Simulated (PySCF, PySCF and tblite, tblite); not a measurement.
# C7H9NO2: conformers and averaged spectra, part 2 of 3

PySCF and tblite. Atoms count from 0. Earlier steps stand in the parts before.

### Step 4. GFN2-xTB relaxation, conformer 5

What the job is given:

```
{"job": {"xc": "GFN2-xTB", "basis": "xTB", "kind": "relax"}, "charge": 0, "multiplicity": 1}
C      1.004100    -2.409300     0.222400
C      0.637100    -1.106500     0.243700
C     -0.736300    -0.784600     0.333700
C     -1.910900    -0.483500     0.374000
C     -3.304200    -0.132900     0.428800
N     -3.788900     0.504200    -0.682800
O     -3.993100    -0.386500     1.391700
C      1.666200     0.006700     0.243000
O      1.521800     0.743100    -0.971300
C      2.421800     1.835600    -1.019600
H      2.033000    -2.711000     0.166700
H      0.249200    -3.202400     0.245200
H     -3.201400     0.712700    -1.465200
H     -4.752800     0.772100    -0.693000
H      1.495600     0.669300     1.103200
H      2.677700    -0.394600     0.309900
H      3.460000     1.480600    -0.983800
H      2.273400     2.361400    -1.968000
H      2.238100     2.534700    -0.193700
```

Output:

```text
step      E/eV     max force
  0    -830.66927    1.460
  1    -830.69713    1.679
  2    -830.70949    1.297
  3    -830.72076    0.632
  4    -830.72634    0.208
  5    -830.73025    0.217
  6    -830.73365    0.208
  7    -830.73504    0.169
  8    -830.73637    0.125
  9    -830.73761    0.136
 10    -830.73845    0.079
 11    -830.73881    0.045
 12    -830.73921    0.061
 13    -830.73964    0.076
 14    -830.74006    0.062
 15    -830.74033    0.048
 16    -830.74053    0.043
 17    -830.74073    0.055
 18    -830.74098    0.048
 19    -830.74125    0.038
 20    -830.74125    0.038
 21    -830.74139    0.029
 22    -830.74160    0.046
 23    -830.74165    0.085
 24    -830.74174    0.070
 25    -830.74187    0.031
 26    -830.74199    0.032
 27    -830.74210    0.036
 28    -830.74224    0.038
 29    -830.74233    0.032
 30    -830.74241    0.024
 31    -830.74252    0.030
 32    -830.74269    0.038
 33    -830.74288    0.032
 34    -830.74304    0.031
 35    -830.74318    0.027
 36    -830.74333    0.032
 37    -830.74349    0.038
 38    -830.74366    0.034
 39    -830.74380    0.027
 40    -830.74392    0.028
 41    -830.74401    0.025
 42    -830.74406    0.014
 43    -830.74408    0.012
 44    -830.74411    0.015
 45    -830.74415    0.020
 46    -830.74421    0.020
 47    -830.74427    0.021
 48    -830.74434    0.027
 49    -830.74444    0.030
 50    -830.74459    0.034
 51    -830.74480    0.043
 52    -830.74504    0.035
 53    -830.74523    0.029
 54    -830.74534    0.023
 55    -830.74543    0.023
 56    -830.74551    0.021
 57    -830.74558    0.020
 58    -830.74563    0.019
 59    -830.74568    0.015
 60    -830.74573    0.015
 61    -830.74578    0.018
 62    -830.74583    0.017
 63    -830.74588    0.017
 64    -830.74593    0.018
 65    -830.74599    0.018
 66    -830.74606    0.026
 67    -830.74615    0.028
 68    -830.74623    0.022
 69    -830.74630    0.018
 70    -830.74636    0.016
 71    -830.74640    0.017
 72    -830.74644    0.015
 73    -830.74647    0.015
 74    -830.74652    0.016
 75    -830.74658    0.022
 76    -830.74665    0.025
 77    -830.74672    0.021
 78    -830.74679    0.017
 79    -830.74686    0.019
 80    -830.74695    0.022
 81    -830.74705    0.026
 82    -830.74716    0.032
 83    -830.74731    0.034
 84    -830.74749    0.034
 85    -830.74768    0.031
 86    -830.74781    0.020
 87    -830.74787    0.028
 88    -830.74790    0.071
 89    -830.74795    0.019
 90    -830.74800    0.030
 91    -830.74811    0.049
 92    -830.74817    0.033
 93    -830.74823    0.019
 94    -830.74827    0.018
 95    -830.74830    0.018
 96    -830.74833    0.010
 97    -830.74835    0.011
 98    -830.74837    0.013
 99    -830.74839    0.011
100    -830.74841    0.014
101    -830.74845    0.017
102    -830.74848    0.020
103    -830.74851    0.017
104    -830.74853    0.009
105    -830.74856    0.012
106    -830.74858    0.016
107    -830.74860    0.018
108    -830.74862    0.015
109    -830.74865    0.014
110    -830.74868    0.019
111    -830.74872    0.015
112    -830.74877    0.014
113    -830.74881    0.016
114    -830.74886    0.015
115    -830.74890    0.017
116    -830.74895    0.015
117    -830.74899    0.013
118    -830.74902    0.018
119    -830.74908    0.019
120    -830.74915    0.024
121    -830.74923    0.025
122    -830.74930    0.020
123    -830.74939    0.025
124    -830.74951    0.031
125    -830.74962    0.026
126    -830.74969    0.019
127    -830.74974    0.015
128    -830.74978    0.020
129    -830.74982    0.016
130    -830.74985    0.014
131    -830.74986    0.011
132    -830.74988    0.010
133    -830.74991    0.012
134    -830.74994    0.014
135    -830.74997    0.022
136    -830.75001    0.025
137    -830.75005    0.021
138    -830.75010    0.015
139    -830.75014    0.012
140    -830.75017    0.014
141    -830.75020    0.012
142    -830.75022    0.016
143    -830.75024    0.011
144    -830.75026    0.013
145    -830.75029    0.016
146    -830.75033    0.017
147    -830.75038    0.017
148    -830.75043    0.017
149    -830.75048    0.016
150    -830.75052    0.015
151    -830.75056    0.029
152    -830.75058    0.042
153    -830.75060    0.012
154    -830.75062    0.013
155    -830.75064    0.016
156    -830.75066    0.016
157    -830.75070    0.016
158    -830.75074    0.016
159    -830.75077    0.021
160    -830.75081    0.024
161    -830.75085    0.017
162    -830.75088    0.016
163    -830.75091    0.014
164    -830.75094    0.013
165    -830.75097    0.011
166    -830.75100    0.010
167    -830.75103    0.011
168    -830.75106    0.014
169    -830.75110    0.013
170    -830.75115    0.014
171    -830.75119    0.012
172    -830.75121    0.012
173    -830.75124    0.013
174    -830.75127    0.011
175    -830.75129    0.014
176    -830.75130    0.010
177    -830.75132    0.011
178    -830.75134    0.011
179    -830.75136    0.011
180    -830.75139    0.012
181    -830.75142    0.011
182    -830.75145    0.009
183    -830.75147    0.010
184    -830.75149    0.010
185    -830.75151    0.006
186    -830.75152    0.006
187    -830.75152    0.005
188    -830.75153    0.006
189    -830.75154    0.005
190    -830.75154    0.006
191    -830.75155    0.005
192    -830.75155    0.005
193    -830.75156    0.004
194    -830.75156    0.006
195    -830.75157    0.007
196    -830.75158    0.010
197    -830.75159    0.011
198    -830.75161    0.012
199    -830.75165    0.014
200    -830.75169    0.017
201    -830.75174    0.016
202    -830.75177    0.017
203    -830.75179    0.043
204    -830.75183    0.013
205    -830.75187    0.012
206    -830.75191    0.014
207    -830.75196    0.015
208    -830.75201    0.018
209    -830.75208    0.017
210    -830.75218    0.019
211    -830.75225    0.036
212    -830.75231    0.027
213    -830.75240    0.021
214    -830.75249    0.040
215    -830.75253    0.046
216    -830.75258    0.030
217    -830.75262    0.024
218    -830.75265    0.016
219    -830.75267    0.012
220    -830.75269    0.013
221    -830.75270    0.007
222    -830.75271    0.008
223    -830.75271    0.007
224    -830.75272    0.007
225    -830.75273    0.006
226    -830.75274    0.006
227    -830.75274    0.006
228    -830.75275    0.007
229    -830.75276    0.009
230    -830.75276    0.010
231    -830.75277    0.009
232    -830.75278    0.010
233    -830.75278    0.006
234    -830.75279    0.009
235    -830.75279    0.006
236    -830.75280    0.006
237    -830.75280    0.006
238    -830.75281    0.006
239    -830.75281    0.006
240    -830.75281    0.006
241    -830.75282    0.007
242    -830.75282    0.004
243    -830.75282    0.005
244    -830.75282    0.005
245    -830.75283    0.005
246    -830.75283    0.003
```

Gain 0.084 eV; displacement 0.37 Å root mean square.

### Step 5. Shieldings, conformer 1: PBE0/6-31G*

What the job is given:

```
{"job": {"xc": "PBE0", "basis": "6-31G*", "kind": "nmr", "pop": true}, "charge": 0, "multiplicity": 1}
C      1.254831    -2.308040    -0.354042
C      0.796985    -1.077291    -0.573106
C     -0.573590    -0.759004    -0.440910
C     -1.713193    -0.381959    -0.318757
C     -3.105726    -0.032674    -0.163836
N     -3.321709     1.302119    -0.286674
O     -3.983145    -0.838268     0.052616
C      1.687723     0.082510    -0.971488
O      1.428164     1.268755    -0.257059
C      1.742554     1.178147     1.111117
H      2.302328    -2.541857    -0.442867
H      0.592443    -3.115128    -0.092749
H     -2.569011     1.943116    -0.463944
H     -4.260203     1.653494    -0.195793
H      2.742200    -0.213727    -0.859308
H      1.500154     0.337117    -2.020195
H      2.799090     0.920480     1.257055
H      1.547864     2.160141     1.536994
H      1.122437     0.431319     1.620009
```

Output:

```text
coarse grid: 16416 points
cycle   1  E = -476.5972943900  dE =  1.728e+00  |g| = 9.732e-01  |ddm| = 4.623e+00
cycle   2  E = -475.9930744216  dE =  6.042e-01  |g| = 1.961e+00  |ddm| = 4.792e+00
cycle   3  E = -476.7735192867  dE = -7.804e-01  |g| = 3.130e-01  |ddm| = 3.752e+00
cycle   4  E = -476.7934584954  dE = -1.994e-02  |g| = 1.160e-01  |ddm| = 4.588e-01
cycle   5  E = -476.7958424851  dE = -2.384e-03  |g| = 3.428e-02  |ddm| = 1.549e-01
cycle   6  E = -476.7961008046  dE = -2.583e-04  |g| = 8.980e-03  |ddm| = 4.694e-02
cycle   7  E = -476.7961130987  dE = -1.229e-05  |g| = 5.473e-03  |ddm| = 1.145e-02
cycle   8  E = -476.7961200313  dE = -6.933e-06  |g| = 1.295e-03  |ddm| = 6.096e-03
final grid: 160216 points
cycle   9  E = -476.7085363005  dE = -1.266e-05  |g| = 1.516e-02  |ddm| = 5.220e-02
cycle  10  E = -476.7084275118  dE =  1.088e-04  |g| = 2.754e-02  |ddm| = 4.901e-02
cycle  11  E = -476.7085832258  dE = -1.557e-04  |g| = 3.518e-03  |ddm| = 3.745e-02
cycle  12  E = -476.7085858453  dE = -2.619e-06  |g| = 6.101e-04  |ddm| = 4.704e-03
cycle  13  E = -476.7085859240  dE = -7.873e-08  |g| = 1.651e-04  |ddm| = 9.456e-04
cycle  14  E = -476.7085859278  dE = -3.771e-09  |g| = 1.116e-04  |ddm| = 2.414e-04
cycle  15  E = -476.7085859306  dE = -2.779e-09  |g| = 2.866e-05  |ddm| = 1.146e-04
cycle  16  E = -476.7085859307  dE = -1.680e-10  |g| = 8.610e-06  |ddm| = 4.128e-05
converged SCF energy = -476.7085859307

GIAO shielding tensors (ppm)
atom      isotropic    diamagn.    paramagn.     s11        s22        s33       span
  0 C       68.389     257.659    -189.270    -41.943     79.380    167.729    209.672
  1 C       71.553     264.271    -192.718    -25.836     80.294    160.201    186.036
  2 C      119.815     254.730    -134.915     46.274     52.647    260.523    214.249
  3 C      111.066     275.108    -164.042     40.076     64.919    228.202    188.127
  4 C       55.416     243.408    -187.992    -31.011     85.111    112.148    143.159
  5 N      160.406     326.787    -166.381     72.776    167.795    240.646    167.870
  6 O      -52.078     391.670    -443.748   -334.234   -167.733    345.732    679.966
  7 C      122.403     243.312    -120.909     96.144    116.069    154.997     58.853
  8 O      315.197     392.945     -77.747    281.779    318.889    344.923     63.144
  9 C      141.251     247.771    -106.520    110.768    123.706    189.279     78.511
 10 H       26.654      30.496      -3.842     23.227     26.160     30.575      7.348
 11 H       26.463      30.541      -4.078     22.668     25.592     31.130      8.462
 12 H       27.802      32.544      -4.742     22.883     28.048     32.475      9.592
 13 H       28.422      27.940       0.482     24.124     24.612     36.531     12.407
 14 H       28.631      30.627      -1.996     24.344     29.102     32.449      8.105
 15 H       27.856      29.710      -1.854     24.499     27.053     32.017      7.518
 16 H       29.469      30.221      -0.752     26.239     26.962     35.207      8.968
 17 H       28.742      30.556      -1.814     25.205     26.494     34.527      9.322
 18 H       28.793      31.692      -2.899     24.761     28.455     33.162      8.401
```

Wall time 71 s (1 thread of Intel Xeon at 2.50GHz, shared host); peak memory 0.76 GiB.

Key values: HOMO -7.13 eV, LUMO -1.31 eV; dipole 3.73 D.

### Step 6. Shieldings, conformer 2: PBE0/6-31G*

What the job is given:

```
{"job": {"xc": "PBE0", "basis": "6-31G*", "kind": "nmr", "pop": false}, "charge": 0, "multiplicity": 1}
C     -0.446259     1.616185     1.238197
C     -0.309918     0.777752     0.212937
C      0.855195     0.003040     0.020000
C      1.849822    -0.658203    -0.156251
C      2.960997    -1.544173    -0.410960
N      4.155752    -1.041639    -0.007285
O      2.833590    -2.629946    -0.931555
C     -1.392393     0.579440    -0.833210
O     -2.683324     0.906779    -0.386095
C     -3.248639    -0.063155     0.462084
H     -1.351321     2.186807     1.358101
H      0.327045     1.744369     1.975726
H      4.985524    -1.592150    -0.152625
H      4.236114    -0.133131     0.412221
H     -1.191551     1.247439    -1.678667
H     -1.356636    -0.457994    -1.199697
H     -3.341315    -1.028197    -0.051368
H     -2.653973    -0.205232     1.371656
H     -4.238513     0.301259     0.729180
```

Output:

```text
coarse grid: 16416 points
cycle   1  E = -476.5974334029  dE =  1.730e+00  |g| = 9.755e-01  |ddm| = 4.631e+00
cycle   2  E = -475.9455465290  dE =  6.519e-01  |g| = 2.013e+00  |ddm| = 4.792e+00
cycle   3  E = -476.7742196590  dE = -8.287e-01  |g| = 3.123e-01  |ddm| = 3.756e+00
cycle   4  E = -476.7941698624  dE = -1.995e-02  |g| = 1.180e-01  |ddm| = 4.667e-01
cycle   5  E = -476.7965572776  dE = -2.387e-03  |g| = 3.866e-02  |ddm| = 1.646e-01
cycle   6  E = -476.7968880231  dE = -3.307e-04  |g| = 1.381e-02  |ddm| = 5.427e-02
cycle   7  E = -476.7969324594  dE = -4.444e-05  |g| = 5.206e-03  |ddm| = 1.600e-02
cycle   8  E = -476.7969381597  dE = -5.700e-06  |g| = 1.687e-03  |ddm| = 6.754e-03
final grid: 160216 points
cycle   9  E = -476.7089352811  dE = -1.249e-05  |g| = 1.512e-02  |ddm| = 5.579e-02
cycle  10  E = -476.7088196752  dE =  1.156e-04  |g| = 2.810e-02  |ddm| = 5.079e-02
cycle  11  E = -476.7089823436  dE = -1.627e-04  |g| = 3.453e-03  |ddm| = 3.859e-02
cycle  12  E = -476.7089848911  dE = -2.548e-06  |g| = 5.634e-04  |ddm| = 4.551e-03
cycle  13  E = -476.7089849541  dE = -6.302e-08  |g| = 1.723e-04  |ddm| = 7.064e-04
cycle  14  E = -476.7089849586  dE = -4.446e-09  |g| = 1.127e-04  |ddm| = 2.413e-04
cycle  15  E = -476.7089849615  dE = -2.970e-09  |g| = 2.658e-05  |ddm| = 1.153e-04
cycle  16  E = -476.7089849617  dE = -1.438e-10  |g| = 7.164e-06  |ddm| = 4.753e-05
converged SCF energy = -476.7089849617

GIAO shielding tensors (ppm)
atom      isotropic    diamagn.    paramagn.     s11        s22        s33       span
  0 C       73.355     258.581    -185.226    -36.900     77.611    179.355    216.255
  1 C       74.957     262.250    -187.293    -25.294     88.290    161.874    187.168
  2 C      117.367     254.205    -136.839     43.722     47.139    261.240    217.518
  3 C      113.206     277.641    -164.435     47.201     63.315    229.101    181.900
  4 C       55.494     248.612    -193.118    -30.532     84.843    112.171    142.704
  5 N      161.845     325.305    -163.461     75.480    168.514    241.541    166.061
  6 O      -55.105     401.531    -456.636   -339.351   -168.065    342.100    681.451
  7 C      124.692     249.050    -124.358     99.855    110.481    163.740     63.885
  8 O      322.700     386.360     -63.660    306.314    317.749    344.039     37.725
  9 C      141.632     246.438    -104.806    109.198    124.224    191.473     82.275
 10 H       26.424      31.025      -4.602     22.857     25.277     31.137      8.280
 11 H       26.524      31.487      -4.963     22.870     25.994     30.709      7.840
 12 H       28.444      26.363       2.081     24.154     24.676     36.502     12.348
 13 H       27.981      30.353      -2.372     23.325     27.467     33.153      9.828
 14 H       27.812      30.413      -2.600     23.414     28.041     31.982      8.568
 15 H       28.486      32.224      -3.738     23.589     29.068     32.799      9.210
 16 H       29.365      29.444      -0.079     26.195     26.959     34.940      8.745
 17 H       28.869      30.144      -1.275     24.896     28.211     33.501      8.606
 18 H       28.845      29.036      -0.191     24.983     26.649     34.903      9.919
```

It took 61 s on 1 thread of Intel Xeon at 2.50GHz, shared host; peak memory 0.83 GiB.

This run: HOMO -7.01 eV, LUMO -1.27 eV; dipole 3.39 D.

### Step 7. Shieldings, conformer 3: PBE0/6-31G*

What the job is given:

```
{"job": {"xc": "PBE0", "basis": "6-31G*", "kind": "nmr", "pop": false}, "charge": 0, "multiplicity": 1}
C     -1.281838    -1.011124    -2.063375
C     -0.894083    -0.826935    -0.802505
C      0.424976    -0.441366    -0.476128
C      1.544053    -0.104975    -0.171408
C      2.846733     0.286215     0.310911
N      3.715841     0.605906    -0.681906
O      3.130780     0.326310     1.487528
C     -1.846643    -0.977684     0.370416
O     -2.542679     0.211445     0.670254
C     -1.746613     1.219261     1.244976
H     -2.292401    -1.298457    -2.296905
H     -0.604843    -0.879516    -2.890748
H      3.455850     0.563633    -1.650656
H      4.648823     0.890445    -0.434739
H     -2.622693    -1.704960     0.118252
H     -1.290109    -1.326604     1.253764
H     -2.426774     2.023340     1.519330
H     -1.229040     0.854402     2.139973
H     -0.999145     1.599917     0.540122
```

Output:

```text
coarse grid: 16416 points
cycle   1  E = -476.5927955560  dE =  1.725e+00  |g| = 9.779e-01  |ddm| = 4.595e+00
cycle   2  E = -475.9510287748  dE =  6.418e-01  |g| = 2.004e+00  |ddm| = 4.832e+00
cycle   3  E = -476.7707917279  dE = -8.198e-01  |g| = 3.121e-01  |ddm| = 3.831e+00
cycle   4  E = -476.7905895112  dE = -1.980e-02  |g| = 1.192e-01  |ddm| = 4.613e-01
cycle   5  E = -476.7930685509  dE = -2.479e-03  |g| = 3.707e-02  |ddm| = 1.582e-01
cycle   6  E = -476.7933607997  dE = -2.922e-04  |g| = 1.306e-02  |ddm| = 5.031e-02
cycle   7  E = -476.7933980366  dE = -3.724e-05  |g| = 5.436e-03  |ddm| = 1.502e-02
cycle   8  E = -476.7934046754  dE = -6.639e-06  |g| = 1.326e-03  |ddm| = 6.700e-03
final grid: 160216 points
cycle   9  E = -476.7056313211  dE = -1.748e-05  |g| = 1.510e-02  |ddm| = 5.644e-02
cycle  10  E = -476.7055224522  dE =  1.089e-04  |g| = 2.766e-02  |ddm| = 4.867e-02
cycle  11  E = -476.7056777384  dE = -1.553e-04  |g| = 3.528e-03  |ddm| = 3.756e-02
cycle  12  E = -476.7056803563  dE = -2.618e-06  |g| = 5.592e-04  |ddm| = 4.894e-03
cycle  13  E = -476.7056804186  dE = -6.235e-08  |g| = 1.510e-04  |ddm| = 7.177e-04
cycle  14  E = -476.7056804218  dE = -3.205e-09  |g| = 9.386e-05  |ddm| = 2.190e-04
cycle  15  E = -476.7056804238  dE = -1.986e-09  |g| = 3.186e-05  |ddm| = 1.025e-04
cycle  16  E = -476.7056804241  dE = -2.278e-10  |g| = 6.242e-06  |ddm| = 4.119e-05
converged SCF energy = -476.7056804241

GIAO shielding tensors (ppm)
atom      isotropic    diamagn.    paramagn.     s11        s22        s33       span
  0 C       65.908     258.387    -192.479    -41.749     74.898    164.575    206.323
  1 C       72.474     264.200    -191.726    -32.090     78.532    170.979    203.069
  2 C      115.110     252.479    -137.368     40.133     44.385    260.813    220.680
  3 C      111.121     277.649    -166.528     49.439     65.986    217.937    168.498
  4 C       55.322     248.559    -193.237    -30.352     84.146    112.172    142.524
  5 N      161.880     325.739    -163.858     75.834    168.257    241.549    165.715
  6 O      -56.380     401.927    -458.307   -344.677   -167.282    342.818    687.495
  7 C      122.790     245.553    -122.763    102.864    114.762    150.744     47.880
  8 O      300.198     385.862     -85.665    252.256    306.849    341.489     89.233
  9 C      140.105     249.216    -109.111    110.290    122.939    187.086     76.796
 10 H       26.432      30.319      -3.887     22.778     25.823     30.696      7.918
 11 H       26.412      31.349      -4.937     22.830     25.646     30.760      7.930
 12 H       27.977      30.468      -2.491     23.280     27.414     33.238      9.958
 13 H       28.436      27.054       1.382     24.155     24.641     36.511     12.356
 14 H       28.002      29.843      -1.841     24.210     27.679     32.118      7.908
 15 H       28.433      30.687      -2.254     25.072     29.048     31.180      6.108
 16 H       28.746      30.168      -1.422     24.735     27.091     34.414      9.678
 17 H       29.108      31.134      -2.026     25.986     27.596     33.741      7.754
 18 H       28.492      32.051      -3.560     24.272     28.596     32.608      8.336
```

It took 63 s on 1 thread of Intel Xeon at 2.50GHz, shared host; peak memory 0.77 GiB.

This run: HOMO -6.99 eV, LUMO -1.45 eV; dipole 3.82 D.

(Part 2 of 3 ends here.)
